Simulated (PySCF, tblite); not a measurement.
**C₇H₁₃BO: geometry, infrared bands and NMR shifts**

What infrared bands and NMR shifts should C₇H₁₃BO (`CB(C)CCC1=CCO1`) show?

The runs use tblite 0.8.0 and PySCF 2.14.0, with density-fitted response routines of our own; the level of theory stands in each step. All values are computed, except where a source is named. Atoms count from 0, in the outputs and in this text.

## Step 1: Starting geometry

22 atoms, charge 0, multiplicity 1; geometry from: force field or distance geometry start.

Bonds of the start (Å): C0–B1 1.59, B1–C2 1.58, B1–C3 1.57, C3–C4 1.52, C4–C5 1.49, C5–C6 1.32, C6–C7 1.47, C7–O8 1.41, O8–C5 1.38, C0–H9 1.10, C0–H10 1.10, C0–H11 1.13, C2–H12 1.10, C2–H13 1.10, C2–H14 1.13, C3–H15 1.12, C3–H16 1.12, C4–H17 1.11, C4–H18 1.10, C6–H19 1.10, C7–H20 1.10, C7–H21 1.11.

## Step 2: Geometry optimisation with GFN2-xTB

What the job is given:

```
{"job": {"kind": "relax", "xc": "GFN2-xTB", "basis": "xTB"}, "charge": 0, "multiplicity": 1}
C     -2.526800    -1.115700     0.827500
B     -1.888700     0.051300    -0.045100
C     -2.844700     1.226900    -0.501000
C     -0.369500     0.399000     0.128800
C      0.550500    -0.607100    -0.545400
C      1.982200    -0.228600    -0.358200
C      3.081900    -0.729400     0.163800
C      3.903100     0.446300    -0.167800
O      2.688400     0.903100    -0.706500
H     -1.767100    -1.800800     1.220500
H     -3.147500    -0.732700     1.654300
H     -3.227100    -1.652500     0.124500
H     -3.665600     0.821700    -1.118200
H     -3.178400     1.756300     0.401800
H     -2.297200     2.019600    -1.095800
H     -0.056000     0.610900     1.182200
H     -0.190600     1.360100    -0.417200
H      0.308100    -0.750900    -1.614500
H      0.385800    -1.584700    -0.066200
H      3.342100    -1.668500     0.681800
H      4.712200     0.291800    -0.896900
H      4.194400     1.003400     0.745900
```

Launch:

```sh
> OMP_NUM_THREADS=1 python probes_run.py task.json out
```

The driver reads the jobs from task.json and runs them one after another.

The program printed:

```text
step      E/eV     max force
  0    -729.59579    5.090
  1    -730.04536    2.603
  2    -730.20111    1.267
  3    -730.29559    0.590
  4    -730.34886    0.444
  5    -730.36497    0.381
  6    -730.38838    0.291
  7    -730.39913    0.254
  8    -730.40840    0.208
  9    -730.41413    0.180
 10    -730.41917    0.179
 11    -730.42337    0.219
 12    -730.42753    0.195
 13    -730.43141    0.160
 14    -730.43500    0.129
 15    -730.43831    0.125
 16    -730.44156    0.163
 17    -730.44443    0.159
 18    -730.44639    0.091
 19    -730.44762    0.085
 20    -730.44862    0.071
 21    -730.44954    0.080
 22    -730.45031    0.054
 23    -730.45085    0.053
 24    -730.45128    0.050
 25    -730.45170    0.055
 26    -730.45214    0.054
 27    -730.45254    0.039
 28    -730.45295    0.046
 29    -730.45350    0.074
 30    -730.45425    0.088
 31    -730.45502    0.070
 32    -730.45558    0.043
 33    -730.45593    0.034
 34    -730.45624    0.044
 35    -730.45658    0.046
 36    -730.45692    0.042
 37    -730.45723    0.039
 38    -730.45759    0.043
 39    -730.45803    0.055
 40    -730.45846    0.052
 41    -730.45877    0.035
 42    -730.45899    0.037
 43    -730.45924    0.039
 44    -730.45963    0.049
 45    -730.46014    0.047
 46    -730.46062    0.038
 47    -730.46097    0.037
 48    -730.46130    0.041
 49    -730.46165    0.039
 50    -730.46201    0.041
 51    -730.46240    0.040
 52    -730.46284    0.047
 53    -730.46333    0.060
 54    -730.46382    0.053
 55    -730.46428    0.059
 56    -730.46483    0.069
 57    -730.46565    0.076
 58    -730.46668    0.082
 59    -730.46769    0.072
 60    -730.46850    0.057
 61    -730.46918    0.052
 62    -730.46986    0.068
 63    -730.47032    0.090
 64    -730.47102    0.060
 65    -730.47147    0.036
 66    -730.47181    0.037
 67    -730.47221    0.047
 68    -730.47260    0.042
 69    -730.47292    0.044
 70    -730.47319    0.036
 71    -730.47342    0.036
 72    -730.47361    0.036
 73    -730.47380    0.033
 74    -730.47407    0.036
 75    -730.47440    0.047
 76    -730.47488    0.055
 77    -730.47542    0.057
 78    -730.47587    0.046
 79    -730.47621    0.040
 80    -730.47656    0.040
 81    -730.47695    0.054
 82    -730.47729    0.064
 83    -730.47758    0.060
 84    -730.47786    0.035
 85    -730.47823    0.031
 86    -730.47840    0.033
 87    -730.47863    0.036
 88    -730.47884    0.040
 89    -730.47919    0.043
 90    -730.47961    0.053
 91    -730.48003    0.050
 92    -730.48038    0.039
 93    -730.48072    0.047
 94    -730.48114    0.052
 95    -730.48157    0.039
 96    -730.48186    0.037
 97    -730.48203    0.032
 98    -730.48216    0.037
 99    -730.48232    0.042
100    -730.48251    0.029
101    -730.48269    0.013
102    -730.48273    0.012
103    -730.48276    0.011
104    -730.48278    0.011
105    -730.48282    0.009
```

The steps of the relaxation: (not every step is listed)

```tsv
step	energy from step 0 (eV)	largest force (eV/Å)
0	0.0000	5.0900
1	-0.4496	2.6034
2	-0.6053	1.2674
3	-0.6998	0.5899
4	-0.7531	0.4442
5	-0.7692	0.3805
6	-0.7926	0.2911
7	-0.8033	0.2543
8	-0.8126	0.2081
17	-0.8486	0.1590
26	-0.8564	0.0543
35	-0.8608	0.0456
44	-0.8638	0.0491
53	-0.8675	0.0598
62	-0.8741	0.0682
71	-0.8776	0.0363
80	-0.8808	0.0397
89	-0.8834	0.0429
98	-0.8864	0.0372
100	-0.8867	0.0292
101	-0.8869	0.0130
102	-0.8869	0.0117
103	-0.8870	0.0107
104	-0.8870	0.0107
105	-0.8870	0.0090
```

Distances of close pairs at the start and the end, largest changes first:

```tsv
bond	before (Å)	after (Å)	change (Å)
C2–H14	1.132	1.089	-0.043
C7–O8	1.405	1.443	+0.038
C0–H11	1.128	1.090	-0.038
C6–H19	1.104	1.067	-0.036
C6–C7	1.472	1.501	+0.029
C3–H16	1.120	1.091	-0.028
C3–H15	1.119	1.094	-0.025
C3–C4	1.521	1.546	+0.025
```

The end geometry stands in the next job.

## Step 3: Infrared spectrum with GFN2-xTB

What the job is given:

```
{"job": {"kind": "ir", "xc": "GFN2-xTB", "basis": "xTB"}, "charge": 0, "multiplicity": 1}
C     -2.467028    -1.185354     0.704420
B     -1.877526     0.181851     0.188829
C     -2.818997     1.254752    -0.476856
C     -0.323366     0.476673     0.321573
C      0.519424    -0.523148    -0.502617
C      1.963833    -0.254071    -0.334699
C      3.016211    -0.727642     0.343885
C      3.834798     0.369010    -0.273772
O      2.635116     0.795049    -0.953998
H     -1.779129    -1.772473     1.308196
H     -3.379051    -1.039779     1.281287
H     -2.754619    -1.799686    -0.149298
H     -3.833469     0.909739    -0.661806
H     -2.887407     2.131852     0.167255
H     -2.408763     1.616324    -1.418735
H     -0.010508     0.380537     1.365404
H     -0.051439     1.483326    -0.000420
H      0.259668    -0.423560    -1.558502
H      0.314195    -1.544933    -0.180811
H      3.224752    -1.527543     1.018859
H      4.606533     0.072114    -0.983628
H      4.206360     1.146346     0.393801
```

The program printed:

```text
mode    cm-1     km/mol
  1     -12.7      0.46
  2      38.3      0.88
  3      44.2      0.48
  4      55.5      0.24
  5      86.3      4.06
  6     102.4      0.46
  7     158.2      0.78
  8     267.4      3.20
  9     287.1      3.39
 10     325.2      3.80
 11     349.7      5.91
 12     391.8      0.65
 13     560.1     14.79
 14     683.4      9.15
 15     694.5      2.76
 16     714.0      0.43
 17     742.6      1.67
 18     772.3      2.52
 19     853.2     72.21
 20     864.0      2.25
 21     885.3     38.00
 22     916.0     43.58
 23     947.0      6.01
 24     956.0     20.42
 25    1001.2     15.11
 26    1024.4     17.73
 27    1047.5     55.98
 28    1071.5      3.94
 29    1086.4     23.57
 30    1148.7      6.59
 31    1160.5    171.02
 32    1177.1    156.23
 33    1211.5     24.96
 34    1218.9     57.23
 35    1249.0     74.16
 36    1282.5     46.38
 37    1322.3     17.06
 38    1382.4     50.25
 39    1387.6     18.11
 40    1437.9      3.44
 41    1453.4      1.54
 42    1484.4      1.95
 43    1486.2      0.42
 44    1489.3      1.48
 45    1492.8      1.58
 46    1499.2      2.14
 47    1705.8     46.81
 48    2955.0     19.47
 49    2975.6     22.43
 50    2978.8     42.05
 51    2988.3     24.21
 52    2988.8     22.92
 53    2997.2      1.58
 54    2997.9     43.70
 55    3000.6     66.78
 56    3019.1     18.23
 57    3021.5     34.66
 58    3035.2     25.63
 59    3037.1     63.56
 60    3200.0     20.99
```

Which atoms move in the most intense modes:

```tsv
cm⁻¹	km/mol	atoms
853	72.2	B1 18 %, H13 16 %, C0 10 %
1048	56.0	O8 24 %, H18 17 %, H19 11 %, H15 11 %
1160	171.0	B1 55 %
1177	156.2	B1 52 %
1219	57.2	H15 27 %, H18 25 %, C3 10 %
1249	74.2	H17 23 %, H16 21 %, C5 16 %
3001	66.8	H13 33 %, H11 32 %
3037	63.6	H12 80 %, H9 12 %
```

## Step 4: Shielding tensors: PBE0/pcSseg-1

Same as in step 3 but for these lines:

```diff
@@ -1,2 +1,2 @@
-{"job": {"kind": "ir", "xc": "GFN2-xTB", "basis": "xTB"}, "charge": 0, "multiplicity": 1}
+{"job": {"kind": "nmr", "xc": "PBE0", "basis": "pcSseg-1"}, "charge": 0, "multiplicity": 1}
 C     -2.467028    -1.185354     0.704420
```

With the program's defaults for keys left out, this is: GIAO PBE0/pcSseg-1 NMR shielding, non-relativistic, gas phase.

The program printed:

```text
coarse grid: 17840 points
cycle   1  E = -373.9188522373  dE =  1.130e+00  |g| = 7.025e-01  |ddm| = 4.094e+00
cycle   2  E = -373.8545631004  dE =  6.429e-02  |g| = 9.296e-01  |ddm| = 1.265e+00
cycle   3  E = -374.0260930225  dE = -1.715e-01  |g| = 1.676e-01  |ddm| = 7.521e-01
cycle   4  E = -374.0312741526  dE = -5.181e-03  |g| = 4.239e-02  |ddm| = 1.406e-01
cycle   5  E = -374.0315928727  dE = -3.187e-04  |g| = 1.957e-02  |ddm| = 4.753e-02
cycle   6  E = -374.0316834824  dE = -9.061e-05  |g| = 4.581e-03  |ddm| = 1.986e-02
cycle   7  E = -374.0316883526  dE = -4.870e-06  |g| = 7.005e-04  |ddm| = 4.402e-03
final grid: 170712 points
cycle   8  E = -374.0936047924  dE = -4.093e-05  |g| = 1.340e-02  |ddm| = 3.516e-02
cycle   9  E = -374.0935658236  dE =  3.897e-05  |g| = 1.987e-02  |ddm| = 2.183e-02
cycle  10  E = -374.0936415054  dE = -7.568e-05  |g| = 2.617e-03  |ddm| = 1.341e-02
cycle  11  E = -374.0936429509  dE = -1.445e-06  |g| = 3.141e-04  |ddm| = 2.212e-03
cycle  12  E = -374.0936429650  dE = -1.417e-08  |g| = 1.993e-04  |ddm| = 4.164e-04
cycle  13  E = -374.0936429748  dE = -9.785e-09  |g| = 2.684e-05  |ddm| = 1.843e-04
cycle  14  E = -374.0936429750  dE = -1.634e-10  |g| = 9.389e-06  |ddm| = 3.598e-05
converged SCF energy = -374.0936429750

GIAO shielding tensors (ppm)
atom      isotropic    diamagn.    paramagn.     s11        s22        s33       span
  0 C      172.173     252.978     -80.805    151.439    176.653    188.427     36.988
  1 B        9.928     187.613    -177.685    -48.346    -41.344    119.474    167.820
  2 C      171.013     252.154     -81.140    151.926    174.467    186.647     34.721
  3 C      153.456     253.708    -100.252    130.298    164.122    165.950     35.652
  4 C      159.655     249.105     -89.450    147.256    155.792    175.918     28.662
  5 C        4.930     250.390    -245.460    -98.770     34.666     78.894    177.664
  6 C       80.522     255.289    -174.766      1.803     94.285    145.480    143.677
  7 C      110.583     252.470    -141.888     87.819     92.421    151.508     63.688
  8 O      163.393     398.178    -234.785     75.836    160.486    253.857    178.020
  9 H       30.640      33.013      -2.372     26.409     30.827     34.685      8.276
 10 H       30.623      29.009       1.614     26.607     29.223     36.039      9.432
 11 H       31.040      30.243       0.797     27.548     29.375     36.198      8.650
 12 H       30.698      29.082       1.615     26.813     29.674     35.607      8.794
 13 H       30.910      29.729       1.181     26.905     29.502     36.323      9.418
 14 H       30.720      31.466      -0.746     26.843     30.013     35.303      8.460
 15 H       30.493      33.995      -3.503     28.315     28.674     34.490      6.175
 16 H       29.686      34.743      -5.056     25.697     30.153     33.209      7.512
 17 H       29.843      31.765      -1.922     25.656     29.445     34.428      8.771
 18 H       29.404      33.306      -3.902     24.393     30.178     33.643      9.250
 19 H       26.211      33.607      -7.397     24.632     25.593     28.407      3.776
 20 H       26.657      27.863      -1.206     24.194     25.091     30.686      6.492
 21 H       26.679      29.375      -2.696     24.302     25.262     30.473      6.172
```

Wall time 93 s (1 thread of Arm Neoverse N1, shared host); peak memory 1.1 GiB.

Shifts follow as δ = σ(reference) − σ, with reference shieldings (ppm) from runs at the same level and on the same kind of geometry: 1H TMS 31.72, 13C TMS 186.9, 17O H2O 336.1, 11B BF3·OEt2 100.1. The references are single molecules in the gas phase, so shifts against H2O, NH3, PH3, H3PO4 or CFCl3 are not on the usual liquid scales and can be off by tens of ppm. Atoms listed in one row are averaged.

```tsv
atoms	environment	σ (ppm)	δ (ppm)	δ scaled to CDCl3
C5	alkene carbon bearing oxygen	4.9	182.0	175.7
C6	β carbon of an enol-ether or enamine type C=C	80.5	106.4	101.9
C7	allylic sp3 CH2 bonded to O	110.6	76.3	72.6
C3	sp3 CH2 bonded to B	153.5	33.5	30.8
C4	allylic sp3 CH2	159.7	27.3	24.7
C0, C2	methyl carbon bonded to B	171.6	15.3	13.0
H19	hydrogen on a β carbon of an enol-ether or enamine type C=C	26.21	5.51	5.30
H20, H21	hydrogen on an allylic sp3 CH2 bonded to O	26.67	5.05	4.87
H17, H18	hydrogen on an allylic sp3 CH2	29.62	2.09	2.08
H15, H16	hydrogen on an sp3 CH2 bonded to B	30.09	1.63	1.64
H9, H10, H11, H12, H13, H14	hydrogen on a methyl carbon bonded to B	30.77	0.95	1.00
B1	boron bonded to 3 C	9.9	90.1	–
O8	ether oxygen	163.4	172.7	–
```

The scaled column applies a straight-line fit of computed shieldings to shifts measured in CDCl3 (root-mean-square error 0.16 ppm for H, 1.9 ppm for C).

The run also stored atomic charges by several schemes (e):

```tsv
atoms	Mulliken	IAO	Hirshfeld	ESP fit
C0, C2	-0.50	-0.58	-0.20	-0.73
B1	0.44	0.36	0.22	0.61
C3	-0.42	-0.40	-0.14	0.00
C4	-0.16	-0.27	-0.06	-0.21
C5	0.25	0.22	0.08	0.30
C6	-0.38	-0.30	-0.12	-0.51
C7	0.12	-0.04	0.00	0.18
O8	-0.47	-0.39	-0.15	-0.38
```

Mayer bond orders: C0–B1 1.06, B1–C2 1.06, B1–C3 0.98, C3–C4 1.02, C4–C5 1.08, C5–C6 1.65, C6–C7 1.08, C7–O8 0.91, O8–C5 0.96.

Ring of atoms C5, C6, C7, O8: NICS(0) -3.0, NICS(1) -1.7, NICS(1)zz -1.9 ppm (means of both faces).

Orbitals, density, ELF and potential are computed afterwards from the orbital file.

Frontier orbitals at PBE0/pcSseg-1, with the share of their density that lies nearest to each atom:

```tsv
orbital	energy (eV)	lies on
HOMO	-6.27	C6 41 %; O8 24 %; C5 19 %
LUMO	-0.50	B1 56 %; H11, H13, H15 about 6 % each
```

ELF in a plane through or near 7 of the atoms.

Ten even steps from '0' (0.00) to '9' (0.99):
```
0000000000000000000000000000
0000000000000000000000000000
0000000000000000000000000000
0000000000000001551000000000
0000003883000006996110000000
0000017997000006997465100000
0000016996002401781699500000
0000004855202300264499500000
0000015366622321398664000000
0000137958564858646300000000
0001451423553729775523200000
0000364466400677679679920000
0000155478501994153379820000
0000021178601993035466500000
0000000035300870025641000000
0000000001000000012210000000
0000000000000000000000000000
0000000000000000000000000000
0000000000000000000000000000
0000000000000000000000000000
```
The map spans 14.5 Å across and 9.5 Å up, centred on the molecule. Atoms in the plane (x, y in Å): C0 (2.5, 1.4), B1 (1.9, -0.1), C2 (2.8, -1.3), C6 (-3.0, 0.8), C7 (-3.8, -0.5), H9 (1.8, 2.2), H19 (-3.2, 1.8).

log10 of the density (e/Å³) in the same plane.

Ten even steps from ' ' (-4.0) to '@' (1.5):
```
                                                        
                                                        
              ....            ..::::::::..              
          ....::::::..      ..----====--::::..          
        ..::--======::::::::::==++**++++==--::..        
        ..--==****++----------++**##****++==--..        
        ::==++####**======++==++**##%%##**++==::        
      ..--==++######++++++++++++**##@@####++==::        
      ::--++**##@@##**********++**######**==--..        
    ..--==**##########****########%%##**++==--::        
    ::--++##%%##**####****##%%####@@##**++====::        
    ::--++##########**++++**####**######****++--..      
    ..--++******####**==++**##**++**##@@##**++--..      
    ..::==++++++****++====++**++==**######++==--..      
      ..::----==++++==----========++****++==--::        
        ..::::::------::::::--::--==++++==--::..        
                  ..      ......::--------::..          
                                ....::::::..            
                                                        
                                                        
```
The map spans 14.5 Å across and 9.5 Å up, centred on the molecule. Atoms in the plane (x, y in Å): C0 (2.5, 1.4), B1 (1.9, -0.1), C2 (2.8, -1.3), C6 (-3.0, 0.8), C7 (-3.8, -0.5), H9 (1.8, 2.2), H19 (-3.2, 1.8).

On the surface of density 0.002 e/bohr³ the electrostatic potential runs from -1.45 V near O8 to 0.98 V near B1.

## Step 5: What came out

| quantity | value |
| --- | --- |
| strongest single infrared mode (GFN2-xTB) | 1160 cm⁻¹, 171 km/mol |
| zero-point energy (GFN2-xTB) | 115.4 kcal/mol |
| 13C shifts against TMS (PBE0/pcSseg-1, means over atoms taken as alike) | 182.0, 106.4, 76.3, 33.5, 27.3, 15.3 ppm |
| 1H shifts against TMS (PBE0/pcSseg-1, means over atoms taken as alike) | 5.51, 5.05, 2.09, 1.63, 0.95 ppm |
| 11B shifts against BF3·OEt2 (PBE0/pcSseg-1) | 90.1 ppm |
| 17O shifts against H2O (PBE0/pcSseg-1) | 172.7 ppm |
| surface potential, least and greatest | -1.45 V and 0.98 V |

What this shows: Over 105 steps the energy fell by 0.887 eV; of the close pairs, C2–H14 changed most, 1.132 to 1.089 Å. The lowest mode is slightly imaginary (13i cm⁻¹), a soft motion within the noise of the Hessian, so the minimum is not strictly shown. The strongest single mode, at 1160 cm⁻¹, moves mainly B1. GFN2-xTB is a fitted tight-binding method: band positions and strengths are rough. Its intensities can rank the bands wrongly. The most deshielded carbon is C5 (alkene carbon bearing oxygen), at 182.0 ppm: an sp2 carbon further deshielded by the attached heteroatom. The most deshielded hydrogen is H19 (hydrogen on a β carbon of an enol-ether or enamine type C=C), at 5.51 ppm: olefinic region. By nearest atom (PBE0/pcSseg-1), the HOMO sits on C6 41 %; O8 24 % and the LUMO on B1 56 %; H11, H13, H15 about 6 % each.
